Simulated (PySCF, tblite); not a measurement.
# Na₃I₃: geometry, vibrations, single-point energies

Wanted: geometry, vibrations, single-point energies for Na₃I₃.

Programs: tblite 0.8.0 and PySCF 2.14.0, with routines of our own; each step states its level. All values are computed. Atoms count from 0.

3 further runs of the same task are left out: 3 for a known fault of the program.

## 1. The system as given

6 atoms, charge 0, multiplicity 1; geometry from: start built from the parent or by distance geometry.

## 2. Optimising the geometry with GFN2-xTB

Job settings and geometry (Å):

```
{"job": {"kind": "relax", "xc": "GFN2-xTB", "basis": "xTB"}, "charge": 0, "multiplicity": 1}
Na     1.869100    -2.271900     0.294000
I     -0.744000    -2.670300    -1.081700
Na    -2.550000    -0.393000    -1.334500
I     -1.872600     2.304100    -0.326100
Na     0.724100     2.651500     1.056800
I      2.579700     0.383700     1.348400
```

Launch:

```sh
$ OMP_NUM_THREADS=1 python redox_run.py task.json out
```

The driver reads the jobs from task.json and runs them one after another.

The log of the run:

```text
step      E/eV     max force
  0    -337.40689    0.114
  1    -337.40726    0.105
  2    -337.40931    0.009
```

Relaxation path:

| step | energy from step 0 (eV) | largest force (eV/Å) |
| --- | --- | --- |
| 0 | 0.0000 | 0.1143 |
| 1 | -0.0004 | 0.1052 |
| 2 | -0.0024 | 0.0092 |

Distances of close pairs at the start and the end, largest changes first:

| bond | before (Å) | after (Å) | change (Å) |
| --- | --- | --- | --- |
| I1–Na2 | 2.917 | 2.951 | +0.033 |
| Na0–I1 | 2.980 | 2.952 | -0.027 |
| I3–Na4 | 2.962 | 2.952 | -0.011 |
| Na2–I3 | 2.958 | 2.950 | -0.008 |
| Na4–I5 | 2.945 | 2.953 | +0.008 |
| Na0–I5 | 2.944 | 2.952 | +0.008 |

The final coordinates are the input of the step that follows.

## 3. Vibrational analysis with GFN2-xTB

Job settings and geometry (Å):

```
{"job": {"kind": "ir", "xc": "GFN2-xTB", "basis": "xTB"}, "charge": 0, "multiplicity": 1}
Na     1.859876    -2.274681     0.288529
I     -0.727104    -2.679599    -1.075434
Na    -2.558649    -0.380687    -1.336397
I     -1.868930     2.302413    -0.323561
Na     0.718313     2.653330     1.053653
I      2.582729     0.383206     1.350061
```

The log of the run:

```text
mode    cm-1     km/mol
  1      23.4      9.71
  2      24.0      9.39
  3      37.5      0.01
  4      38.0      0.00
  5      42.0      0.00
  6      57.9     64.71
  7     134.4      0.66
  8     138.8     20.77
  9     140.3     21.48
 10     196.7      0.60
 11     206.1     48.45
 12     208.1     48.12
ZPE 7.460  H(298)-E 40.569  G(298)-E -101.320 kJ/mol  S 475.90 J/(mol K)
```

Which atoms move in the most intense modes:

| cm⁻¹ | km/mol | atoms |
| --- | --- | --- |
| 23 | 9.7 | I5 34 %, I1 23 %, I3 22 %, Na2 15 % |
| 24 | 9.4 | I3 30 %, I1 29 %, I5 19 %, Na0 11 % |
| 58 | 64.7 | Na4 28 %, Na0 28 %, Na2 28 % |
| 134 | 0.7 | Na2 44 %, Na4 24 %, Na0 22 % |
| 139 | 20.8 | Na2 33 %, Na4 26 %, I3 14 %, Na0 13 % |
| 140 | 21.5 | Na0 43 %, Na4 28 %, I5 16 % |
| 206 | 48.5 | Na0 46 %, Na4 45 % |
| 208 | 48.1 | Na2 69 %, Na4 12 % |

## 4. Optimising the geometry at BP86-D3(BJ)/ma-def2-SVP

The job, as its differences from that of step 3:

```diff
@@ -1,2 +1,2 @@
-{"job": {"kind": "ir", "xc": "GFN2-xTB", "basis": "xTB"}, "charge": 0, "multiplicity": 1}
+{"job": {"xc": "BP86", "basis": "ma-def2-SVP", "d3": "d3bj", "grid": 1, "kind": "geom"}, "charge": 0, "multiplicity": 1}
 Na     1.859876    -2.274681     0.288529
```

The log of the run:

```text
step   0  E = -1380.56251570  max force = 0.005275
step   1  E = -1380.56660096  max force = 0.003997
step   2  E = -1380.56864375  max force = 0.007288
step   3  E = -1380.57184371  max force = 0.004250
step   4  E = -1380.57195398  max force = 0.002355
step   5  E = -1380.57226643  max force = 0.001508
step   6  E = -1380.57240358  max force = 0.001020
step   7  E = -1380.57243390  max force = 0.000881
step   8  E = -1380.57248001  max force = 0.000644
step   9  E = -1380.57250316  max force = 0.000669
step  10  E = -1380.57249426  max force = 0.000605
step  11  E = -1380.57249047  max force = 0.000562
step  12  E = -1380.57248675  max force = 0.000526
step  13  E = -1380.57248502  max force = 0.000507
step  14  E = -1380.57248405  max force = 0.000498
step  15  E = -1380.57248358  max force = 0.000493
step  16  E = -1380.57248333  max force = 0.000491
step  17  E = -1380.57248314  max force = 0.000489
step  18  E = -1380.57248294  max force = 0.000487
step  19  E = -1380.57248276  max force = 0.000485
step  20  E = -1380.57248257  max force = 0.000483
step  21  E = -1380.57248237  max force = 0.000481
step  22  E = -1380.57248218  max force = 0.000479
step  23  E = -1380.57248199  max force = 0.000478
step  24  E = -1380.57248179  max force = 0.000476
step  25  E = -1380.57248159  max force = 0.000474
step  26  E = -1380.57248135  max force = 0.000472
step  27  E = -1380.57248115  max force = 0.000470
step  28  E = -1380.57248096  max force = 0.000469
step  29  E = -1380.57248076  max force = 0.000467
step  30  E = -1380.57248056  max force = 0.000465
step  31  E = -1380.57248036  max force = 0.000463
step  32  E = -1380.57248016  max force = 0.000461
step  33  E = -1380.57247996  max force = 0.000460
step  34  E = -1380.57247976  max force = 0.000458
step  35  E = -1380.57247955  max force = 0.000456
step  36  E = -1380.57247935  max force = 0.000454
step  37  E = -1380.57247915  max force = 0.000452
step  38  E = -1380.57247895  max force = 0.000450
step  39  E = -1380.57247874  max force = 0.000448
step  40  E = -1380.57247853  max force = 0.000446
step  41  E = -1380.57247833  max force = 0.000445
step  42  E = -1380.57247812  max force = 0.000443
step  43  E = -1380.57247791  max force = 0.000441
step  44  E = -1380.57247770  max force = 0.000440
step  45  E = -1380.57247749  max force = 0.000438
optimisation converged
```

Run time: 8.6 min. Hardware: 1 thread of Arm Neoverse V2, shared host.

The steps of the relaxation: (not every step is listed)

| step | energy from step 0 (eV) | largest force component (eV/Å) |
| --- | --- | --- |
| 0 | 0.0000 | 0.2713 |
| 1 | -0.1112 | 0.2055 |
| 2 | -0.1668 | 0.3748 |
| 3 | -0.2538 | 0.2185 |
| 4 | -0.2568 | 0.1211 |
| 5 | -0.2653 | 0.0775 |
| 6 | -0.2691 | 0.0525 |
| 7 | -0.2699 | 0.0453 |
| 8 | -0.2711 | 0.0331 |
| 11 | -0.2714 | 0.0289 |
| 14 | -0.2713 | 0.0256 |
| 17 | -0.2712 | 0.0251 |
| 20 | -0.2712 | 0.0248 |
| 23 | -0.2712 | 0.0246 |
| 26 | -0.2712 | 0.0243 |
| 29 | -0.2712 | 0.0240 |
| 32 | -0.2711 | 0.0237 |
| 35 | -0.2711 | 0.0234 |
| 38 | -0.2711 | 0.0231 |
| 40 | -0.2711 | 0.0229 |
| 41 | -0.2711 | 0.0229 |
| 42 | -0.2711 | 0.0228 |
| 43 | -0.2711 | 0.0227 |
| 44 | -0.2711 | 0.0226 |
| 45 | -0.2711 | 0.0225 |

Close pairs (by a distance rule), those that changed most:

| bond | before (Å) | after (Å) | change (Å) |
| --- | --- | --- | --- |
| Na2–I3 | 2.950 | 2.908 | -0.042 |
| Na4–I5 | 2.953 | 2.913 | -0.039 |
| I3–Na4 | 2.952 | 2.914 | -0.038 |
| Na0–I1 | 2.952 | 2.915 | -0.038 |
| Na0–I5 | 2.952 | 2.919 | -0.033 |
| I1–Na2 | 2.951 | 2.918 | -0.033 |

The end geometry stands in the next job.

| at the end point | value |
| --- | --- |
| point group (found at 0.08 Å tolerance) | Cs |
| rotational constants (GHz, main isotopes) | 0.237, 0.228, 0.116 |
| dipole moment (D) | 0.57 |

## 5. Single point (Na₃I₃): wB97X-D3(BJ)/ma-def2-SVP

Geometry: BP86-D3(BJ)/ma-def2-SVP.

Job settings and geometry (Å):

```
{"job": {"kind": "sp", "xc": "wB97X", "basis": "ma-def2-SVP", "d3": "d3bj", "grid": 2}, "charge": 0, "multiplicity": 1}
Na     1.553835    -1.939947     0.204198
I     -0.832230    -3.011784    -1.081209
Na    -2.132735    -0.400371    -1.143504
I     -1.993318     2.388147    -0.330878
Na     0.662926     2.253228     0.859515
I      2.818243     0.381851     1.441611
```

The log of the run:

```text
coarse grid: 42416 points
cycle   1  E = -1376.9931147688  dE = -9.235e+01  |g| = 4.538e+00  |ddm| = 1.452e+01
cycle   2  E = -1379.1973997334  dE = -2.204e+00  |g| = 2.696e+00  |ddm| = 1.152e+01
cycle   3  E = -1380.4743074692  dE = -1.277e+00  |g| = 2.054e-01  |ddm| = 3.462e+00
cycle   4  E = -1380.4878104010  dE = -1.350e-02  |g| = 3.716e-02  |ddm| = 5.399e-01
cycle   5  E = -1380.4885219544  dE = -7.116e-04  |g| = 1.087e-02  |ddm| = 1.011e-01
cycle   6  E = -1380.4885937809  dE = -7.183e-05  |g| = 2.189e-03  |ddm| = 3.407e-02
cycle   7  E = -1380.4885975560  dE = -3.775e-06  |g| = 2.378e-04  |ddm| = 9.971e-03
final grid: 76080 points
cycle   8  E = -1380.4884913749  dE = -1.614e-07  |g| = 1.242e-04  |ddm| = 1.791e-03
cycle   9  E = -1380.4884913850  dE = -1.007e-08  |g| = 4.697e-05  |ddm| = 4.085e-04
cycle  10  E = -1380.4884913863  dE = -1.272e-09  |g| = 1.731e-05  |ddm| = 1.741e-04
converged SCF energy = -1380.4884913863
```

Run time: 14 s. Hardware: 1 thread of Arm Neoverse V2, shared host; peak memory 0.65 GiB.

Orbitals, density, ELF and potential are computed afterwards from the orbital file.

Frontier orbitals at wB97X/ma-def2-SVP, with the share of their density that lies nearest to each atom:

| orbital | energy (eV) | lies on |
| --- | --- | --- |
| HOMO | -9.25 | I1 71 %; I5 22 % |
| LUMO | -0.11 | Na0, Na4 about 26 % each; Na2 21 %; I1, I3, I5 about 9 % each |

ELF in a plane through or near 6 of the atoms.

Values, 10 rows by 14 columns:
```
0.00 0.00 0.00 0.00 0.00 0.00 0.00 0.00 0.01 0.02 0.01 0.00 0.00 0.00
0.00 0.00 0.00 0.00 0.00 0.00 0.09 0.39 0.64 0.75 0.59 0.14 0.00 0.00
0.00 0.00 0.00 0.04 0.00 0.22 0.03 0.67 0.30 0.71 0.72 0.46 0.01 0.00
0.02 0.07 0.40 0.64 0.03 0.81 0.75 0.24 0.48 0.36 0.79 0.51 0.02 0.00
0.04 0.58 0.72 0.28 0.76 0.13 0.01 0.16 0.59 0.10 0.05 0.01 0.00 0.00
0.07 0.65 0.52 0.70 0.59 0.64 0.03 0.01 0.01 0.63 0.74 0.09 0.00 0.00
0.00 0.18 0.59 0.77 0.06 0.69 0.13 0.47 0.80 0.71 0.20 0.10 0.00 0.00
0.00 0.00 0.02 0.08 0.04 0.75 0.09 0.79 0.67 0.65 0.78 0.35 0.00 0.00
0.00 0.00 0.00 0.00 0.00 0.00 0.38 0.77 0.49 0.52 0.75 0.19 0.02 0.01
0.00 0.00 0.00 0.00 0.00 0.00 0.02 0.17 0.40 0.46 0.20 0.02 0.02 0.02
```
The map spans 11.7 Å across and 10.8 Å up, centred on the molecule. Atoms in the plane (x, y in Å): Na0 (-1.1, 2.2), I1 (-3.3, 0.1), Na2 (-1.3, -2.1), I3 (1.5, -2.8), Na4 (2.5, -0.1), I5 (1.7, 2.7).

On the surface of density 0.002 e/bohr³ the electrostatic potential runs from -0.89 V near I1 to 5.60 V near Na4.

## 6. Single point (Na3I3− (doublet)): wB97X-D3(BJ)/ma-def2-SVP

Geometry: BP86-D3(BJ)/ma-def2-SVP, that of another charge or spin state.

Job settings and geometry (Å):

```
{"job": {"kind": "sp", "xc": "wB97X", "basis": "ma-def2-SVP", "d3": "d3bj", "grid": 2}, "charge": -1, "multiplicity": 2}
Na     1.553835    -1.939947     0.204198
I     -0.832230    -3.011784    -1.081209
Na    -2.132735    -0.400371    -1.143504
I     -1.993318     2.388147    -0.330878
Na     0.662926     2.253228     0.859515
I      2.818243     0.381851     1.441611
```

The log of the run:

```text
final grid: 76080 points
cycle   1  E = -1380.4943875090  dE = -1.638e-03  |g| = 1.938e-02  |ddm| = 1.895e-01
cycle   2  E = -1380.4946419846  dE = -2.545e-04  |g| = 9.745e-03  |ddm| = 6.272e-02
cycle   3  E = -1380.4947163330  dE = -7.435e-05  |g| = 1.369e-03  |ddm| = 2.156e-02
cycle   4  E = -1380.4947320509  dE = -1.572e-05  |g| = 6.701e-04  |ddm| = 2.176e-02
cycle   5  E = -1380.4947371267  dE = -5.076e-06  |g| = 4.521e-04  |ddm| = 1.501e-02
cycle   6  E = -1380.4947413532  dE = -4.227e-06  |g| = 2.405e-04  |ddm| = 2.096e-02
cycle   7  E = -1380.4947430717  dE = -1.719e-06  |g| = 1.523e-04  |ddm| = 1.602e-02
cycle   8  E = -1380.4947437969  dE = -7.252e-07  |g| = 1.192e-04  |ddm| = 8.198e-03
cycle   9  E = -1380.4947445740  dE = -7.771e-07  |g| = 7.566e-05  |ddm| = 1.274e-02
cycle  10  E = -1380.4947448959  dE = -3.219e-07  |g| = 4.371e-05  |ddm| = 9.644e-03
cycle  11  E = -1380.4947449876  dE = -9.172e-08  |g| = 2.576e-05  |ddm| = 5.220e-03
cycle  12  E = -1380.4947450091  dE = -2.157e-08  |g| = 1.425e-05  |ddm| = 2.044e-03
cycle  13  E = -1380.4947450159  dE = -6.702e-09  |g| = 6.817e-06  |ddm| = 1.083e-03
converged SCF energy = -1380.4947450159
```

Wall time 19 s (1 thread of Arm Neoverse V2, shared host); peak memory 0.73 GiB.

[end of part 1 of 2]
